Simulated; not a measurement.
# RaBr2 (CdCl2 type): response to moved atoms and strain

Aim: move atoms of RaBr2 (CdCl2 type) or strain its cell, and read the forces, the stress and the rise in energy. The start comes from a prototype table, not from a measured structure.

Program: an electronic-structure code. Level of theory: DFT PBE, scalar-relativistic, plane waves, PAW. These are calculated values, not measurements.

9 further runs of the same task are left out: 2 that didn't finish, 7 set aside as unsound or not needed.

### Step 1. The starting structure

The structure is trigonal, space group R-3m (No. 166). The conventional cell has a = 5.134 Å, b = 5.134 Å, c = 26.466 Å, α = 90.00°, β = 90.00°, γ = 120.00°. Ra (site symmetry -3m) is surrounded by 6 Br at 3.34 Å. Br (site symmetry 3m) has 3 Ra at 3.34 Å as nearest neighbours.

Coordinates:

```xyz
3
Lattice="2.5671 1.4821 8.8219 -2.5671 1.4821 8.8219 0.0000 -2.9642 8.8219" Properties=species:S:1:pos:R:3 pbc="T T T"
Ra    0.0000    0.0000    0.0000
Br    0.0000    0.0000    7.2866
Br    0.0000    0.0000   19.1791
```

An earlier run at PBE left this cell at 67.128 Å³/atom and -0.01 GPa (6×6×6 mesh).

The changes: atom 3 (Br) moved 0.05 Å along x; atom 1 (Ra) moved 0.2 Å along x; strain e5 = -0.02, atoms carried along; strain e5 = +0.02, atoms carried along; all atoms moved at random (σ = 0.1 Å), cell strained at random (1 %); all atoms moved at random (σ = 0.03 Å), cell strained at random (1 %).

### Step 2. Atom 3 (Br) moved 0.05 Å along x

Contents of input.yaml:

```yaml
crystal:
  lattice:
    - [2.567067776, 1.4820972716, 8.8218838079]
    - [-2.567067776, 1.4820972716, 8.8218838079]
    - [0.0, -2.964194543, 8.8218838079]
  atoms:
    - { symbol: Ra, position: [0.0, 0.0, 0.0] }
    - { symbol: Br, position: [0.275322842, 0.275322842, 0.275322842] }
    - { symbol: Br, position: [0.7344158958, 0.7149384202, 0.724677158] }
basis:
  ecutwfc: 600
  ecutrho_ratio: 5
kpoints:
  mp_grid: { grid: [6, 6, 6] }
hamiltonian:
  xc: pbe
scf:
  occupations: { method: gaussian, width: 0.05 }
output:
  forces: true
  stress: true
  eigenvalues: true
  write_density: true
  write_potential: true
  elf: true
  volumetric_format: npy
```

The run is started by

```console
$ dft run input.yaml --threads 2 --pin off --max-ram 3072MiB --backend cpu --events-out ev --progress --plain --runs-dir out
```

Log:

```text
Warning: RAYON_NUM_THREADS=2 ignored (pool sized by the plan → 2); use --threads N
basis.fft_grid_basis auto: the FFT boxes are laid along the combinations [[1, -1, 0], [0, 1, 0], [0, -1, 1]] of the cell's own vectors, 5.134, 9.307 and 5.134 Å long. The dense box has 48×90×48 points. Along the cell's own vectors, as sized, it would have 90×90×90, 3.52 times as many. basis.fft_grid_basis: typed keeps the cell's own vectors: state it where this run's energies or levels are differenced outside the engine with another run's, or held beside a run that keeps those vectors. Those combinations have planes normal to reciprocal vector 3, as the cell's own vectors have. Each planar average written beside output.write_density, output.write_potential has a row for each plane of the box: 48. The volumetric files lie along those combinations, not along the cell's own vectors: a cube or XSF file states them, and fields.json those of NumPy files.
Engine: dft, x86_64-unknown-linux-gnu
Pseudopotentials: kind: paw
Pseudopotential: Ra, paw, valence charge 20, recommended cutoff 540 eV (normal), Ra.paw
Pseudopotential: Br, paw, valence charge 7, recommended cutoff 420 eV (normal), Br.paw
Functional definition: PBE
  parameter kappa = 0.804
  parameter beta = 0.06672455060314922
  exchange = pbe_x(kappa = kappa, mu = beta*pi^2/3)
  correlation = pbe_c(beta = beta)
Crystal: 3 atoms, lattice volume = 201.385 Å³
Basis set: ecut = 600 eV, 6743 PW (Γ), FFT grids on a1−a2, a2, −a2+a3, exchange–correlation on 96×180×96 points (8 copies of the dense FFT grid, shifted against one another)
Bands: 21, of which v1, the nominal top of the filled ones, is band 17 counted from 1 (16 counted from 0)
Symmetry: 1 space group operations
Space group: P1 (ITA 1), of the structure as read, at distance tolerance 5.9e-5 Å
k-points: 112 of 216 (time reversal used)
Non-local potential: Ra, projectors of the file, l = 0: 3, l = 1: 3, l = 2: 3, l = 3: 3
Non-local potential: Br, projectors of the file, l = 0: 2, l = 1: 2, l = 2: 2
PAW form: soft (Blöchl's): semilocal exchange-correlation on the pseudo side does not see the compensation charge
PAW one-centre angular grid: Ra, 590 points (default); XC on 64 Gauss nodes
PAW one-centre angular grid: Br, 110 points (default); XC on 64 Gauss nodes
Initial density: superposition of atomic densities (chi_scale 0.1, normalization cell, long waves kept (reshape's long-wave potential 0.17 eV rms))
Initial wavefunctions: pseudopotential atomic-orbital guess
Functional: x = pbe(κ = 0.804, μ = 0.2195149727645171), c = pbe(β = 0.06672455060314922)
SCF iter   1: F=—  HF=-20933.535202 eV  |F-HF|=—  |Δ(HF+E_count)|=         —  Δρ=3.38e-2  dr2=7.19e0  ethr=3.10e-3  ⟨swp⟩=13.1  Hψ=19231  notcnv=0
preconditioner: auto → Resta (q_TF=auto, 2.028 Å⁻¹)  ε∞=2.3  [insulator: Δε(μ)=3.532 eV  Ē_g=10.677 eV  σ=0.050 eV  W_gap=1.00  n_scr=28 (ndim 8)  ℏωp=12.3 eV  f_vac=0.338  D(μ)=0.00/eV (n_scr^D=0)  ε∞_Penn≈2.3]
SCF iter   2: F=—  HF=-20931.148957 eV  |F-HF|=—  |Δ(HF+E_count)|=    2.39e0  Δρ=1.02e-2  dr2=6.32e-1  ethr=3.10e-3  ⟨swp⟩=6.0  Hψ=7550  notcnv=0  defer=1
SCF iter   3: F=—  HF=-20930.913188 eV  |F-HF|=—  |Δ(HF+E_count)|=   2.36e-1  Δρ=4.32e-3  dr2=8.18e-2  ethr=1.86e-3  ⟨swp⟩=5.8  Hψ=5592  notcnv=0  defer=4
SCF iter   4: F=—  HF=-20930.899321 eV  |F-HF|=—  |Δ(HF+E_count)|=   1.39e-2  Δρ=1.11e-3  dr2=3.50e-3  ethr=2.41e-4  ⟨swp⟩=6.3  Hψ=6044  notcnv=0  defer=14
SCF iter   5: F=—  HF=-20930.901130 eV  |F-HF|=—  |Δ(HF+E_count)|=   1.81e-3  Δρ=2.87e-4  dr2=2.58e-4  ethr=1.03e-5  ⟨swp⟩=2.6  Hψ=3900  notcnv=0  defer=3
SCF iter   6: F=—  HF=-20930.901251 eV  |F-HF|=—  |Δ(HF+E_count)|=   1.21e-4  Δρ=5.04e-5  dr2=6.29e-6  ethr=7.57e-7  ⟨swp⟩=2.2  Hψ=4209  notcnv=0  defer=4
SCF iter   7: F=—  HF=-20930.901324 eV  |F-HF|=—  |Δ(HF+E_count)|=   7.34e-5  Δρ=6.67e-6  dr2=1.67e-7  ethr=1.85e-8  ⟨swp⟩=2.0  Hψ=3383  notcnv=0  defer=1
SCF iter   8: F=-20930.901324 eV  HF=-20930.901324 eV  |F-HF|=2.90e-8  |Δ(HF+E_count)|=   1.36e-7  Δρ=2.98e-6  dr2=2.48e-8  ethr=2.94e-10  ⟨swp⟩=17.0  Hψ=26488  notcnv=0
SCF 1 converged in 8 iterations: F = -20930.901324 eV  dr2 = 2.48e-8
WARN: The input density's exchange-correlation potential varies sharply where the density is thin. Do not read a vacuum level from v_tot or v_xc, or from such a field of the output density. On a cell that repeats whose density bears no net charge and no dipole along the vacuum's axis use v_es (v_loc + v_h of the components); under efield.dipole_correction with no amplitude use v_es + v_field, which holds any external_charges[].barrier, or the levels of the report's work_function block, which leave it out; under a non-zero efield.amplitude the vacuum is tilted and has no level; on a cell that repeats and bears such a dipole with no correction it is tilted too, and efield.dipole_correction with no amplitude gives each side of its ramp a level where efield: is served; in a cell that repeats whose density bears a net charge (total_charge, or a fill off its count) it is curved and has none; of a slab under crystal.periodic whose density bears no net charge use v_es, which has a level on each side, short of where the two are joined; of another it falls or rises all the way out and has none; of a slab beside external_charges read slab_vacuum_level instead, which it has where they leave it neutral. The grid or the basis barely resolves most such structure, and the values can differ between equally converged runs; as a rule a tighter scf.convergence.dr2_threshold does not remove it. Where the density itself ripples (under the LDA too) a higher basis.ecutwfc lessens it. The files hold the spikes' plane waves up to the density's cutoff. Files: v_tot and the like, and their columns of v_z.tsv (output.write_potential); v_xc and the like, and their columns of v_comp_z.tsv (output.write_potential_components); where files of the output density stand in their place, no point of their own thin density is over the threshold below, and this is of outcome.potential() and, of a run that writes arrays (npy), the arrays of these names. Measured: with its Gaussian average of σ = 0.25 Å subtracted twice, the exchange-correlation potential is over 0.1 eV at 20178 of the grid points where the equally averaged density (valence and model cores) is under 1e-3 e/Å³, and 1.89 eV at the most among them, at an averaged density of 1.2e-4 e/Å³. See output.write_potential in the manual, Limitations
SCF converged after 8 iterations
Free energy (F): -20930.901324 eV
Harris-Foulkes:  -20930.901324 eV  (|F-HF|=2.90e-8)
Internal energy: -20930.901324 eV  (E = F + TS)
E sigma→0 (E₀):  -20930.901324 eV
Fermi energy:    1.494627 eV
--- Per-component energies (eV) ---
  E_band       = -804.100222
  E_kinetic    = 591.769393
  E_local      = -5824.387150  (includes V_loc(G=0)·N_el)
  E_nonlocal   = 625.652836
  E_hartree    = 2325.312034
  E_xc         = -1128.081924
  E_vxc        = -402.659227  (∫ρ·V_xc dr)
  E_paw        = -15921.568659  (= ΣΔE_a)
  E_vpaw       = -445.099569  (= ΣTr[D̂ρ^β])
  E_aug_tail   = 0.000226  (compensation charges beyond the density's cutoff)
  E_ewald      = -1599.598078
  E_smearing   = -0.000000  (= −TS)
  E_closure    = -0.000000  (closes the sum)
  Σ components = -20930.901324   (vs F -20930.901324, Δ=0.00e0)
--- Forces (eV/Å), atoms counted from 1 ---
  atom   1  Ra     0.06558717    -0.00418552    -0.00443879
  atom   2  Br     0.02041168    -0.00007327    -0.00301183
  atom   3  Br    -0.08575775     0.00424840     0.00747992
  max |Σ_I F_I| component: 2.41e-4 eV/Å
--- Stress (GPa, compression-positive) ---
        0.003910      -0.077710      -0.129488
       -0.077710      -0.001654       0.005276
       -0.129488       0.005276      -0.018316
  P = ⅓ Tr σ = -0.0054 GPa (-0.054 kbar)
--- Band table (eV; the first three rows and the last of 112) ---
  k-point 0: bands = ["-62.1783", "-62.1707", "-62.1689", "-62.1501", "-62.1497", "-28.1359", "-13.0745", "-13.0661", "-9.8435", "-9.8390", "-9.7264", "-1.6910", "-1.6564", "-1.6428", "-0.8811", "-0.8773", "-0.8178", "3.7424", "5.2700", "5.3068", "6.1227"]
  k-point 1: bands = ["-62.1783", "-62.1707", "-62.1689", "-62.1501", "-62.1497", "-28.1345", "-13.1047", "-13.0563", "-9.8593", "-9.8163", "-9.7573", "-1.6781", "-1.5853", "-1.5705", "-1.0070", "-0.9195", "-0.7775", "4.1903", "5.0827", "5.5275", "5.9705"]
  k-point 2: bands = ["-62.1783", "-62.1707", "-62.1689", "-62.1501", "-62.1497", "-28.1316", "-13.1783", "-13.0190", "-9.9170", "-9.8911", "-9.6736", "-1.8077", "-1.4353", "-1.3659", "-1.0380", "-0.9920", "-0.7847", "4.6934", "5.3376", "5.7847", "6.1345"]
  k-point 111: bands = ["-62.1783", "-62.1707", "-62.1689", "-62.1501", "-62.1497", "-28.1359", "-13.0750", "-13.0656", "-9.8435", "-9.8390", "-9.7264", "-1.6669", "-1.6530", "-1.6401", "-0.8874", "-0.8794", "-0.8610", "4.0964", "5.2742", "5.3029", "5.3154"]
```

Wall time 17 s (2 threads of AMD EPYC 9R45 (Zen 5), shared host); peak memory 1.4 GiB.

Result: volume 67.128 Å³/atom, pressure -0.01 GPa, gap on the mesh 4.50 eV.

Forces on the atoms, as numbers:

| atom | x (eV/Å) | y (eV/Å) | z (eV/Å) |
| --- | --- | --- | --- |
| Ra1 | 0.066 | -0.004 | -0.004 |
| Br2 | 0.020 | 0.000 | -0.003 |
| Br3 | -0.086 | 0.004 | 0.007 |

Density in a lattice plane of the grid's cell (edges 5.13 and 5.13 Å, at 0.000 of the third edge), which holds Ra.

Values in e/Å³, 12 rows by 12 columns:
```
 8.54 10.28  2.36  0.58  0.12  0.04  0.05  0.05  0.05  0.12  0.56  2.32
 1.34  2.36  1.57  0.57  0.14  0.05  0.05  0.06  0.06  0.06  0.15  0.56
 0.30  0.58  0.57  0.31  0.11  0.06  0.07  0.09  0.09  0.08  0.07  0.12
 0.10  0.12  0.15  0.12  0.07  0.05  0.06  0.09  0.11  0.10  0.07  0.05
 0.10  0.05  0.06  0.06  0.05  0.04  0.05  0.07  0.09  0.09  0.07  0.05
 0.12  0.05  0.05  0.07  0.07  0.05  0.05  0.05  0.06  0.07  0.06  0.05
 0.10  0.05  0.06  0.09  0.10  0.07  0.05  0.04  0.05  0.06  0.06  0.05
 0.10  0.05  0.06  0.09  0.11  0.10  0.07  0.05  0.07  0.12  0.15  0.12
 0.30  0.12  0.06  0.07  0.09  0.09  0.07  0.06  0.12  0.31  0.57  0.58
 1.34  0.56  0.15  0.06  0.06  0.06  0.05  0.06  0.15  0.57  1.57  2.36
 8.54  2.32  0.56  0.12  0.05  0.05  0.05  0.05  0.12  0.58  2.36 10.28
40.34  8.54  1.34  0.30  0.10  0.10  0.12  0.10  0.10  0.30  1.34  8.54
```
Columns run along the first of these edges and rows up along the second, over one cell in 12 and 12 even steps from the bottom left corner. Atoms in the plane (fractional): Ra at (0.00, 0.00).

ELF in the same plane.

Ten even steps from ' ' (0.00) to '@' (0.72):
```
      ==%%@@@@++::                ..==%%@@%%++..
--::::++%%@@@@##--      ........    ::++%%@@@@**
%%####%%@@@@@@##--..  ..::--==--::..  ..++%%@@@@
@@@@@@@@@@@@@@##--..  ..--++****++--......==##@@
##@@@@@@@@@@%%++::..  ..--**##%%##**==::....::++
::==++******==--..    ..--**##%%%%%%##==::..  ..
    ....::::....        ::++##%%%%%%%%**==::    
                        ..--++##%%%%%%##++::..  
      ............        ..--==********++--..  
    ..::----====--::..      ..::----====--::..  
    ..::==********++--..        ............    
    ..::==**##%%%%##**--..                      
      ..--**##%%%%%%##++--..      ....::::....  
::..    ::==**%%%%%%%%**--..    ..--==******++==
##++::....::==**##%%##**==..  ..::++%%@@@@@@@@@@
@@@@##==......--++****++--..  ..--##@@@@@@@@@@@@
%%@@@@%%++..  ..::--==--::..  ..--##@@@@@@%%####
--**@@@@%%++::    ..........    --##@@@@%%++::::
  ..++%%@@%%++..                ::++@@@@%%==    
    ..**@@@@##--..              ..--##@@@@**..  
```
Columns run along the first of these edges and rows up along the second, over one cell in 24 and 20 even steps from the bottom left corner. Atoms in the plane (fractional): Ra at (0.00, 0.00).

Both are smooth fields of the valence electrons: close to the nuclei they are not physical.

The highest ELF values outside the cores: 0.90 in the shell around Br, 0.9 Å from Br; 0.75 beside Ra, off the lines to its neighbours, 1.1 Å from Ra.

ELF in the plane through atom 1 (Ra) and two of its nearest Br neighbours, 7.2 Å on a side, that atom in the middle and its first bond to the right.

Values, 10 rows by 13 columns:
```
0.00 0.00 0.00 0.07 0.47 0.81 0.73 0.06 0.77 0.72 0.17 0.70 0.15
0.00 0.00 0.00 0.03 0.41 0.78 0.86 0.40 0.84 0.67 0.12 0.71 0.43
0.29 0.25 0.09 0.01 0.03 0.21 0.51 0.69 0.63 0.21 0.03 0.10 0.37
0.80 0.78 0.62 0.09 0.14 0.56 0.60 0.41 0.07 0.07 0.57 0.77 0.75
0.46 0.56 0.86 0.24 0.54 0.58 0.09 0.57 0.51 0.27 0.86 0.44 0.44
0.32 0.44 0.86 0.24 0.52 0.57 0.09 0.57 0.52 0.28 0.86 0.44 0.45
0.77 0.78 0.58 0.07 0.07 0.43 0.61 0.58 0.14 0.11 0.66 0.80 0.81
0.35 0.10 0.03 0.21 0.62 0.66 0.46 0.17 0.02 0.01 0.11 0.29 0.31
0.43 0.70 0.12 0.69 0.84 0.49 0.87 0.76 0.36 0.02 0.00 0.00 0.00
0.15 0.70 0.17 0.75 0.71 0.03 0.76 0.80 0.44 0.06 0.00 0.00 0.00
```
Atoms in the plane (Å from the middle): Br (3.3, 0.0), Br (0.6, 3.3), Br (-0.6, -3.3), Br (-3.3, 0.0), Ra (0.0, 0.0).

### Step 3. Atom 1 (Ra) moved 0.2 Å along x

Contents of input.yaml:

```yaml
crystal:
  lattice:
    - [2.567067776, 1.4820972716, 8.8218838079]
    - [-2.567067776, 1.4820972716, 8.8218838079]
    - [0.0, -2.964194543, 8.8218838079]
  atoms:
    - { symbol: Ra, position: [0.0389549512, -0.0389549512, 0.0] }
    - { symbol: Br, position: [0.275322842, 0.275322842, 0.275322842] }
    - { symbol: Br, position: [0.724677158, 0.724677158, 0.724677158] }
basis:
  ecutwfc: 600
  ecutrho_ratio: 5
kpoints:
  mp_grid: { grid: [6, 6, 6] }
hamiltonian:
  xc: pbe
scf:
  occupations: { method: gaussian, width: 0.05 }
output:
  forces: true
  stress: true
  eigenvalues: true
```

The run is started by

```console
$ dft run input.yaml --threads 2 --pin off --max-ram 3072MiB --backend cpu --events-out ev --progress --plain --runs-dir out
```

Log, cut to the lines that bear on the results:

```text
Warning: RAYON_NUM_THREADS=2 ignored (pool sized by the plan → 2); use --threads N
[...]
[... 4 set-up lines as earlier in the session ...]
[...]
Crystal: 3 atoms, lattice volume = 201.385 Å³
Basis set: ecut = 600 eV, 6743 PW (Γ), FFT grids on a1−a3, a2−a3, a3, exchange–correlation on 96×96×180 points (8 copies of the dense FFT grid, shifted against one another)
Bands: 21, of which v1, the nominal top of the filled ones, is band 17 counted from 1 (16 counted from 0)
Symmetry: 2 space group operations
Space group: C2 (ITA 5), of the structure as read, at distance tolerance 5.9e-5 Å
k-points: 68 of 216 (time reversal used)
[...]
SCF iter   1: F=—  HF=-20933.515495 eV  |F-HF|=—  |Δ(HF+E_count)|=         —  Δρ=3.40e-2  dr2=7.29e0  ethr=3.10e-3  ⟨swp⟩=12.7  Hψ=11528  notcnv=0
[...]
SCF iter   8: F=-20930.849998 eV  HF=-20930.849998 eV  |F-HF|=8.22e-8  |Δ(HF+E_count)|=   4.76e-7  Δρ=4.02e-6  dr2=4.95e-8  ethr=2.94e-10  ⟨swp⟩=10.0  Hψ=11404  notcnv=0
[...]
SCF converged after 8 iterations
Free energy (F): -20930.849998 eV
[...]
E sigma→0 (E₀):  -20930.849998 eV
Fermi energy:    1.489080 eV
[...]
--- Forces (eV/Å), atoms counted from 1 ---
  atom   1  Ra    -0.54804253     0.00000000     0.00000000
  atom   2  Br     0.27393198    -0.06778428    -0.06668915
  atom   3  Br     0.27393198     0.06778428     0.06668915
[...]
--- Stress (GPa, compression-positive) ---
        0.296680       0.000000       0.000000
        0.000000       0.122707       0.165553
        0.000000       0.165553       0.131950
  P = ⅓ Tr σ = 0.1838 GPa (1.838 kbar)
--- Band table (eV; the first three rows and the last of 68) ---
  k-point 0: bands = ["-62.1470", "-62.1392", "-62.1382", "-62.1197", "-62.1191", "-28.1121", "-13.0978", "-13.0875", "-9.8303", "-9.8240", "-9.7007", "-1.6965", "-1.6391", "-1.6333", "-0.9044", "-0.8975", "-0.8392", "3.7418", "5.3122", "5.3428", "6.1026"]
[...]
```

It took 7.9 s on 2 threads of AMD EPYC 9R45 (Zen 5), shared host; peak memory 1.1 GiB.

This gives: volume 67.128 Å³/atom, pressure 0.18 GPa, gap on the mesh 4.51 eV.

Forces on the atoms, as numbers:

| atom | x (eV/Å) | y (eV/Å) | z (eV/Å) |
| --- | --- | --- | --- |
| Ra1 | -0.548 | 0.000 | 0.000 |
| Br2 | 0.274 | -0.068 | -0.067 |
| Br3 | 0.274 | 0.068 | 0.067 |

### Step 4. Strain e5 = -0.02, atoms carried along

Contents of input.yaml:

```yaml
crystal:
  lattice:
    - [2.4788489379, 1.4820972716, 8.7962131301]
    - [-2.6552866141, 1.4820972716, 8.8475544857]
    - [-0.0882188381, -2.964194543, 8.8218838079]
  atoms:
    - { symbol: Ra, position: [0.0, 0.0, 0.0] }
    - { symbol: Br, position: [0.275322842, 0.275322842, 0.275322842] }
    - { symbol: Br, position: [0.724677158, 0.724677158, 0.724677158] }
basis:
  ecutwfc: 600
  ecutrho_ratio: 5
kpoints:
  mp_grid: { grid: [6, 6, 6] }
hamiltonian:
  xc: pbe
scf:
  occupations: { method: gaussian, width: 0.05 }
output:
  forces: true
  stress: true
  eigenvalues: true
```

The run is started by

```console
$ dft run input.yaml --threads 2 --pin off --max-ram 3072MiB --backend cpu --events-out ev --progress --plain --runs-dir out
```

Log, cut to the lines that bear on the results:

```text
Warning: RAYON_NUM_THREADS=2 ignored (pool sized by the plan → 2); use --threads N
[...]
[... 4 set-up lines as earlier in the session ...]
[...]
Crystal: 3 atoms, lattice volume = 201.365 Å³
Basis set: ecut = 600 eV, 6727 PW (Γ), FFT grids on a1−a3, a2−a3, a1, exchange–correlation on 96×96×180 points (8 copies of the dense FFT grid, shifted against one another)
Bands: 21, of which v1, the nominal top of the filled ones, is band 17 counted from 1 (16 counted from 0)
[... 1 set-up line as earlier in the session ...]
Space group: P-1 (ITA 2), of the structure as read, at distance tolerance 5.9e-5 Å
k-points: 112 of 216
[...]
SCF iter   1: F=—  HF=-20933.534704 eV  |F-HF|=—  |Δ(HF+E_count)|=         —  Δρ=3.38e-2  dr2=7.19e0  ethr=3.10e-3  ⟨swp⟩=12.8  Hψ=18956  notcnv=0
[...]
SCF iter   8: F=-20930.901460 eV  HF=-20930.901460 eV  |F-HF|=2.16e-8  |Δ(HF+E_count)|=   1.32e-7  Δρ=2.10e-6  dr2=1.72e-8  ethr=2.94e-10  ⟨swp⟩=11.8  Hψ=18022  notcnv=0
[...]
SCF converged after 8 iterations
Free energy (F): -20930.901460 eV
[...]
E sigma→0 (E₀):  -20930.901460 eV
Fermi energy:    1.495666 eV
[...]
--- Forces (eV/Å), atoms counted from 1 ---
  atom   1  Ra     0.00000000     0.00000000     0.00000000
  atom   2  Br    -0.06510303    -0.00158681    -0.00465044
  atom   3  Br     0.06510303     0.00158681     0.00465044
[...]
--- Stress (GPa, compression-positive) ---
        0.004723       0.095020       0.159692
        0.095020      -0.001732       0.002929
        0.159692       0.002929      -0.021315
  P = ⅓ Tr σ = -0.0061 GPa (-0.061 kbar)
--- Band table (eV; the first three rows and the last of 112) ---
  k-point 0: bands = ["-62.1779", "-62.1704", "-62.1682", "-62.1496", "-62.1491", "-28.1353", "-13.0734", "-13.0652", "-9.8435", "-9.8379", "-9.7259", "-1.6915", "-1.6569", "-1.6405", "-0.8811", "-0.8761", "-0.8152", "3.7427", "5.2656", "5.3116", "6.1240"]
[...]
```

Wall time 8.1 s (2 threads of AMD EPYC 9R45 (Zen 5), shared host); peak memory 1.4 GiB.

In short: volume 67.122 Å³/atom, pressure -0.01 GPa, mesh gap 4.49 eV.

Forces on the atoms, as numbers:

| atom | x (eV/Å) | y (eV/Å) | z (eV/Å) |
| --- | --- | --- | --- |
| Br2 | -0.065 | -0.002 | -0.005 |
| Br3 | 0.065 | 0.002 | 0.005 |

(Continued in part 2 of 2.)
